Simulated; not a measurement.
# Ge2Mo: the cost of one run

Program: an electronic-structure code. Level of theory: reference: DFT r2SCAN, plane waves, PAW, scalar-relativistic, no spin polarisation. These are calculated values, not measurements.

1 further run of the same task is left out (it didn't finish).

### 1 The system as given

It takes space group I4/mmm (No. 139, tetragonal). Conventional cell: a = 3.302 Å, b = 3.302 Å, c = 8.112 Å, α = 90.00°, β = 90.00°, γ = 90.00°. Mo (site symmetry 4/mmm) has 10 Ge at 2.70 Å as nearest neighbours. Around Ge (site symmetry 4mm) lie 5 Ge at 2.70 to 2.71 Å and 5 Mo at 2.70 Å.

Structure file:

```
Mo Ge
1.0
     0.00000    3.30217    0.00000
     3.30217    0.00000    0.00000
     1.65109    1.65109   -4.05599
Mo Ge
1 2
Direct
  0.00000 0.00000 0.00000
  0.33300 0.33300 0.33400
  0.66700 0.66700 0.66600
```

### 2 Baseline

Contents of input.yaml:

```yaml
crystal:
  lattice:
    - [0.0, 3.30217086, 0.0]
    - [3.30217086, 0.0, 0.0]
    - [1.65108493, 1.65108493, -4.05599419]
  atoms:
    - { symbol: Mo, position: [0.0, 0.0, 0.0] }
    - { symbol: Ge, position: [0.333, 0.333, 0.334] }
    - { symbol: Ge, position: [0.667, 0.667, 0.666] }
  symmetry: { tolerance: 0.0003 }
kpoints:
  mp_grid: { grid: [6, 6, 6], shift: [0, 0, 0] }
magnetization:
  spin_polarized: false
scf:
  occupations: { method: methfessel_paxton, width: 0.0177 }
hamiltonian:
  pseudopotentials: { kind: paw }
  xc: r2scan
basis:
  ecutwfc: 500
output:
  forces: true
  stress: true
  eigenvalues: true
relax:
  max_steps: 40
  cell: {}
```

Run with:

```console
$ dft run input.yaml --threads 1 --pin off --max-ram 2560MiB --backend cpu --events-out ev --progress --plain --runs-dir out
```

**Question.** How long does this run take on 1 thread of Intel Xeon 6975P-C (Granite Rapids), shared host, and how much memory does it need?

About 17 s, with a peak of 0.53 GiB.
